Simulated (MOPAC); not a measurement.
# AlSnSiH7 (SMILES [SiH3][AlH][SnH3]) at MNDO

Aim: the adiabatic ionisation energy of AlSnSiH7 at MNDO, from 2 runs. 

The calculation is run with MOPAC 23.2.5.

2 further runs of the same task are left out: 2 set aside as unsound or not needed.

## Step 1: The system as given

The species is AlSnSiH7 (10 atoms), meant as a singlet with charge 0. SMILES: `[SiH3][AlH][SnH3]`. All atoms were displaced at random from a relaxed shape. The run starts from this shape.

Bond lengths: Si1–Al2 2.454 Å, Al2–Sn3 2.686 Å, Si1–H4 1.498 Å, Si1–H5 1.485 Å, Si1–H6 1.488 Å, Al2–H7 1.590 Å, Sn3–H8 1.700 Å, Sn3–H9 1.733 Å, Sn3–H10 1.710 Å. Some angles: Si1–Al2–Sn3 119.6°, Si1–Al2–H7 122.9°, Sn3–Al2–H7 117.5°, Al2–Si1–H4 109.4°, Al2–Si1–H5 113.1°, Al2–Si1–H6 110.6°, Al2–Sn3–H8 112.6°, Al2–Sn3–H9 112.7°, Al2–Sn3–H10 111.7°, H4–Si1–H5 108.2°.

## Step 2: A structure relaxation at MNDO

File job.mop:

```
DISP GNORM=0.01 GRADIENTS BONDS CYCLES=300 MNDO AUX(PRECISION=6) T=10M THREADS=1
AlH7SiSn charge 0

Si    -1.730387 1     1.019244 1    -0.981898 1
Al     0.624610 1     0.356166 1    -0.797052 1
Sn     1.421578 1    -1.146665 1     1.281575 1
H     -2.588187 1    -0.206607 1    -1.057674 1
H     -2.007286 1     1.854810 1    -2.177579 1
H     -2.158772 1     1.775417 1     0.226289 1
H      1.738789 1     0.835330 1    -1.824841 1
H      2.601181 1    -0.373581 1     2.231168 1
H      0.125867 1    -1.524310 1     2.368588 1
H      2.093058 1    -2.632725 1     0.768176 1
```

The run is started by

```bash
$ mopac job.mop
```

job.out:

```text
MOPAC v23.2.5
MNDO CALCULATION RESULTS
[...]
 *  GNORM      - EXIT WHEN GRADIENT NORM DROPS BELOW 0.010
[...]
           Empirical Formula: H7 Si Al Sn  =    10 atoms
      MOLECULAR POINT GROUP   :   Cs
[...]
 CYCLE:     1 TIME:   0.000 TIME LEFT: 10.00M  GRAD.:   126.168 HEAT:  87.95242
[...]
 CYCLE:    61 TIME:   0.000 TIME LEFT: 10.00M  GRAD.:     0.032 HEAT:  56.67828
[...]
     SCF FIELD WAS ACHIEVED
[...]
                              SUM =         56.67828 KCAL/MOL = FINAL HEAT OF FORMATION
          TOTAL ENERGY            =       -327.62736 EV
          ELECTRONIC ENERGY       =       -971.80525 EV
          CORE-CORE REPULSION     =        644.17789 EV
          COSMO AREA              =        156.61 SQUARE ANGSTROMS
          COSMO VOLUME            =        158.07 CUBIC ANGSTROMS
          GRADIENT NORM           =          0.03189          =       0.01008 PER ATOM
          IONIZATION POTENTIAL    =          9.563209 EV
          HOMO LUMO ENERGIES (EV) =         -9.563 -1.153
          NO. OF FILLED LEVELS    =          9
          MOLECULAR WEIGHT        =        180.8123         POINT GROUP:  Cs
[...]
                             CARTESIAN COORDINATES
   1   Si       -1.582984958     0.901422606    -0.863422459
   2   Al        0.610621081     0.348746314    -0.743100978
   3   Sn        1.318400444    -1.052611737     1.169449425
   4    H       -2.346057569    -0.236656207    -0.944212185
   5    H       -1.769265438     1.652286533    -2.000122297
   6    H       -1.931642973     1.648650592     0.234081421
   7    H        1.690519280     0.663012931    -1.581631513
   8    H        2.433288952    -0.436274185     2.116276890
   9    H        0.193535873    -1.459318401     2.215181616
  10    H        1.948202787    -2.463665589     0.806761724
           Empirical Formula: H7 Si Al Sn  =    10 atoms
[...]
              NET ATOMIC CHARGES AND DIPOLE CONTRIBUTIONS
  ATOM NO.   TYPE          CHARGE      No. of ELECS.   s-Pop       p-Pop
    1         Si           1.407561        2.5924     1.07631     1.51613
    2         Al           0.389667        2.6103     1.23677     1.37356
    3         Sn          -0.111265        4.1113     1.55753     2.55374
    4          H          -0.365245        1.3652     1.36524
    5          H          -0.373764        1.3738     1.37376
    6          H          -0.365595        1.3656     1.36560
    7          H          -0.225771        1.2258     1.22577
    8          H          -0.117353        1.1174     1.11735
    9          H          -0.120863        1.1209     1.12086
   10          H          -0.117374        1.1174     1.11737
 DIPOLE           X         Y         Z       TOTAL
 POINT-CHG.    -3.995     3.626    -4.236     6.860
 HYBRID         2.002    -1.662     1.882     3.211
 SUM           -1.993     1.964    -2.354     3.657
[...]
 * JOB ENDED NORMALLY *
[...]
```

It took 0.12 s on 1 thread of Arm Neoverse V1, shared host.

The path in brief:

```csv
step,energy from the first frame kept (eV),largest force (eV/Å)
0,0.0000,2.2947
3,-1.0939,1.7708
6,-1.2758,0.4285
9,-1.3312,0.1599
12,-1.3495,0.0957
15,-1.3522,0.0500
18,-1.3528,0.0547
21,-1.3538,0.0341
24,-1.3548,0.0536
27,-1.3553,0.0273
30,-1.3559,0.0145
33,-1.3560,0.0101
36,-1.3561,0.0075
39,-1.3562,0.0055
42,-1.3562,0.0011
45,-1.3562,0.0006
48,-1.3562,0.0004
51,-1.3562,0.0003
54,-1.3562,0.0004
57,-1.3562,0.0002
60,-1.3562,0.0008
```

After the run. Bond lengths: Si1–Al2 2.265 Å, Al2–Sn3 2.474 Å, Si1–H4 1.373 Å, Si1–H5 1.375 Å, Si1–H6 1.373 Å, Al2–H7 1.403 Å, Sn3–H8 1.587 Å, Sn3–H9 1.589 Å, Sn3–H10 1.587 Å. Some angles: Si1–Al2–Sn3 117.1°, Si1–Al2–H7 131.2°, Sn3–Al2–H7 111.6°, Al2–Si1–H4 109.8°, Al2–Si1–H5 108.0°, Al2–Si1–H6 109.7°, Al2–Sn3–H8 116.2°, Al2–Sn3–H9 116.8°, Al2–Sn3–H10 116.1°, H4–Si1–H5 109.2°.

## Step 3: The doublet cation: a geometry optimisation at MNDO

File run.mop:

```
GNORM=0.05 CYCLES=300 DISP CHARGE=1 MNDO AUX(PRECISION=6) THREADS=1


Si    -1.582985 1     0.901423 1    -0.863422 1
Al     0.610621 1     0.348746 1    -0.743101 1
Sn     1.318400 1    -1.052612 1     1.169449 1
H     -2.346058 1    -0.236656 1    -0.944212 1
H     -1.769265 1     1.652287 1    -2.000122 1
H     -1.931643 1     1.648651 1     0.234081 1
H      1.690519 1     0.663013 1    -1.581632 1
H      2.433289 1    -0.436274 1     2.116277 1
H      0.193536 1    -1.459318 1     2.215182 1
H      1.948203 1    -2.463666 1     0.806762 1
```

The run is started by

```bash
$ mopac run.mop
```

run.out, cut to the lines that bear on the results:

```text
MOPAC v23.2.5
MNDO CALCULATION RESULTS
[...]
 *  GNORM      - EXIT WHEN GRADIENT NORM DROPS BELOW 0.050
[...]
           Empirical Formula: H7 Si Al Sn  =    10 atoms
      MOLECULAR POINT GROUP   :   Cs
[...]
 CYCLE:     1 TIME:   0.008 TIME LEFT:  2.00D  GRAD.:   100.253 HEAT:  272.2593
[...]
 CYCLE:   101 TIME:   0.000 TIME LEFT:  2.00D  GRAD.:     0.030 HEAT:  210.5884
[...]
     SCF FIELD WAS ACHIEVED
[...]
                              SUM =        210.58840 KCAL/MOL = FINAL HEAT OF FORMATION
          TOTAL ENERGY            =       -320.95318 EV
          ELECTRONIC ENERGY       =       -974.40922 EV
          CORE-CORE REPULSION     =        653.45603 EV
          COSMO AREA              =        162.81 SQUARE ANGSTROMS
          COSMO VOLUME            =        162.47 CUBIC ANGSTROMS
          GRADIENT NORM           =          0.02977          =       0.00941 PER ATOM
          IONIZATION POTENTIAL    =         12.164981 EV
          ALPHA SOMO LUMO (EV)    =        -12.165 -5.182
          BETA  SOMO LUMO (EV)    =        -15.339 -5.415
          NO. OF ALPHA ELECTRONS  =          9
          NO. OF BETA  ELECTRONS  =          8
          MOLECULAR WEIGHT        =        180.8123         POINT GROUP:  Cs
[...]
                             CARTESIAN COORDINATES
[...]
              NET ATOMIC CHARGES AND DIPOLE CONTRIBUTIONS
  ATOM NO.   TYPE          CHARGE      No. of ELECS.   s-Pop       p-Pop
    1         Si           1.853940        2.1461     1.06811     1.07795
    2         Al           0.903191        2.0968     1.29706     0.79975
    3         Sn           0.101366        3.8986     1.73810     2.16054
    4          H          -0.328876        1.3289     1.32888
    5          H          -0.336472        1.3365     1.33647
    6          H          -0.328625        1.3286     1.32863
    7          H          -0.273090        1.2731     1.27309
    8          H          -0.231521        1.2315     1.23152
    9          H          -0.128161        1.1282     1.12816
   10          H          -0.231752        1.2318     1.23175
 DIPOLE           X         Y         Z       TOTAL
 POINT-CHG.    -5.112     2.254    -1.437     5.768
 HYBRID         2.580    -0.591    -0.095     2.649
 SUM           -2.532     1.663    -1.532     3.394
[...]
                    (S**2)  =    0.753374
[...]
 * JOB ENDED NORMALLY *
[...]
```

It took 0.24 s on 1 thread of Arm Neoverse V1, shared host.

Steps, from the record of the run:

```csv
step,energy from the first frame kept (eV),largest force (eV/Å)
0,0.0000,3.0944
5,-0.7014,0.4245
10,-0.7618,0.2649
15,-0.7902,0.0954
20,-0.7959,0.0487
25,-0.8038,0.0943
30,-0.8387,0.1750
35,-0.8972,0.3354
40,-1.1078,0.3331
45,-1.3233,1.1780
50,-1.5010,0.4401
55,-1.6054,0.5392
60,-2.0459,1.9242
65,-2.4585,0.9033
70,-2.5892,0.2741
75,-2.6491,0.3472
80,-2.6682,0.0596
85,-2.6726,0.0418
90,-2.6742,0.0166
95,-2.6743,0.0040
100,-2.6743,0.0006
```

After the run. Bond lengths: Si1–Sn3 2.690 Å, Al2–Sn3 2.698 Å, Si1–H4 1.351 Å, Si1–H5 1.351 Å, Si1–H6 1.351 Å, Al2–H7 1.394 Å, Sn3–H8 1.657 Å, Sn3–H9 1.579 Å, Sn3–H10 1.657 Å. Some angles: Si1–Sn3–Al2 136.1°, Si1–Sn3–H8 120.7°, Si1–Sn3–H9 128.0°, Si1–Sn3–H10 120.5°, Al2–Sn3–H8 41.6°, Al2–Sn3–H9 95.9°, Al2–Sn3–H10 41.6°, Sn3–Si1–H4 97.9°, Sn3–Si1–H5 99.7°, Sn3–Si1–H6 97.9°.

## Step 4: Results

At MNDO:

```
                                                               quantity           value
                                   run 1, MNDO: total energy at the end    -12.04008 Eh
                                             run 1, MNDO: dipole moment          3.66 D
                                               run 1, MNDO: HOMO energy        -9.56 eV
                                               run 1, MNDO: LUMO energy        -1.15 eV
                                             run 1, MNDO: HOMO–LUMO gap         8.41 eV
                                         run 1, MNDO: heat of formation   56.7 kcal/mol
                                doublet cation: total energy at the end    -11.79481 Eh
                             doublet cation: HOMO energy (over α and β)       -12.16 eV
                             doublet cation: LUMO energy (over α and β)        -5.42 eV
                                      doublet cation: heat of formation  210.6 kcal/mol
                                                   doublet cation: ⟨S²⟩           0.753
adiabatic ionisation energy (to the doublet cation, no zero-point term)        6.674 eV
```

What this shows: The adiabatic ionisation energy (to the doublet cation, no zero-point term) is 6.67 eV (644 kJ/mol). The second species lost a bond as it relaxed, so this leads to another structure. The optimisation (run 1, MNDO) took 60 steps and changed the energy by -1.356 eV. The optimisation (doublet cation) took 100 steps and changed the energy by -2.674 eV. Bonds broke or formed on the way.
